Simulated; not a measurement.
# NiCl2: the cost of one run

Method: DFT LDA, scalar-relativistic, plane waves, PAW.

2 further runs of the same task are left out: 2 set aside as unsound or not needed. Runs told in other sessions of the task aren't counted.

**1. Starting point**

The structure is trigonal, space group R-3m (No. 166). Conventional cell: a = 3.389 Å, b = 3.389 Å, c = 18.787 Å, α = 90.00°, β = 90.00°, γ = 120.00°. Around Ni (site symmetry -3m) lie 6 Cl at 2.33 Å. Cl (site symmetry 3m) is surrounded by 3 Ni at 2.33 Å.

Coordinates:

```
Ni Cl
1.0
     2.93505   -1.69453    0.00142
     2.93505    1.69453    0.00142
    -1.96318    0.00000    6.26135
Ni Cl
1 2
Direct
  0.00000 0.00000 0.00000
  0.26586 0.26586 0.79800
  0.73414 0.73414 0.20200
```

Origin of the cell: volume kept, shape and atoms relaxed. At LDA, an earlier run found -0.95 GPa for this cell of 20.764 Å³/atom (12×12×6 mesh), gap on the mesh 0.55 eV, spin moments in the atoms' spheres Ni 1.39; Cl 0.24 μB.

**2. Exchange couplings, spin waves and anisotropy by the force theorem**

input.yaml

```yaml
crystal:
  lattice:
    - [2.9350467115, -1.6945317205, 0.0014217129]
    - [2.9350467115, 1.6945317205, 0.0014217129]
    - [-1.9631782956, 0.0, 6.261351992]
  atoms:
    - { symbol: Ni, position: [0.0, 0.0, 0.0], spin: 1.53 }
    - { symbol: Cl, position: [0.2658649512, 0.2658649512, 0.7979964991] }
    - { symbol: Cl, position: [0.7341350488, 0.7341350488, 0.2020035009] }
basis:
  ecutwfc: 420
  ecutrho_ratio: 4
kpoints:
  mp_grid: { grid: [8, 8, 4] }
  band_path:
    path:
      - [[0.0, 0.0, 0.0], [-0.34149579, 0.34149579, 0.0]]
      - [[-0.65850421, -0.34149579, 0.0], [-0.5, -0.5, 0.0], [0.0, 0.0, 0.0], [-0.5, -0.5, 0.5], [-0.68295396, -0.31704604, 0.5]]
      - [[-0.31704604, 0.31704604, 0.5], [0.0, 0.0, 0.5], [0.0, 0.0, 0.0]]
      - [[-0.5, 0.0, 0.5], [0.0, 0.0, 0.0], [-0.5, 0.0, 0.0]]
    npoints: 6
hamiltonian:
  xc: lda
scf:
  occupations: { method: gaussian, width: 0.05 }
  lower_state_search: "off"
output:
  forces: true
  stress: true
  eigenvalues: true
  populations: true
  eigenstates:
    nscf_kmesh: { grid: [8, 8, 4] }
    top_band: c41
    exchange_couplings: { magnetic: [{ site: 0 }] }
    magnetocrystalline_anisotropy: {}
magnetization:
  spin_polarized: true
checkpoint:
  read: start.run
  write: ck
  compress: false
  write_wavefunctions: false
  write_every: 100000
```

start.run is the folder with the converged state of an earlier run on this cell.

The run is started by

```sh
$ dft run input.yaml --threads 4 --pin off --max-ram 9216MiB --backend cpu --events-out ev --progress --plain --runs-dir out
```

What time and memory should one allow on 4 threads of Arm Neoverse V2, shared host?

About 50 s, with a peak of 1.2 GiB.
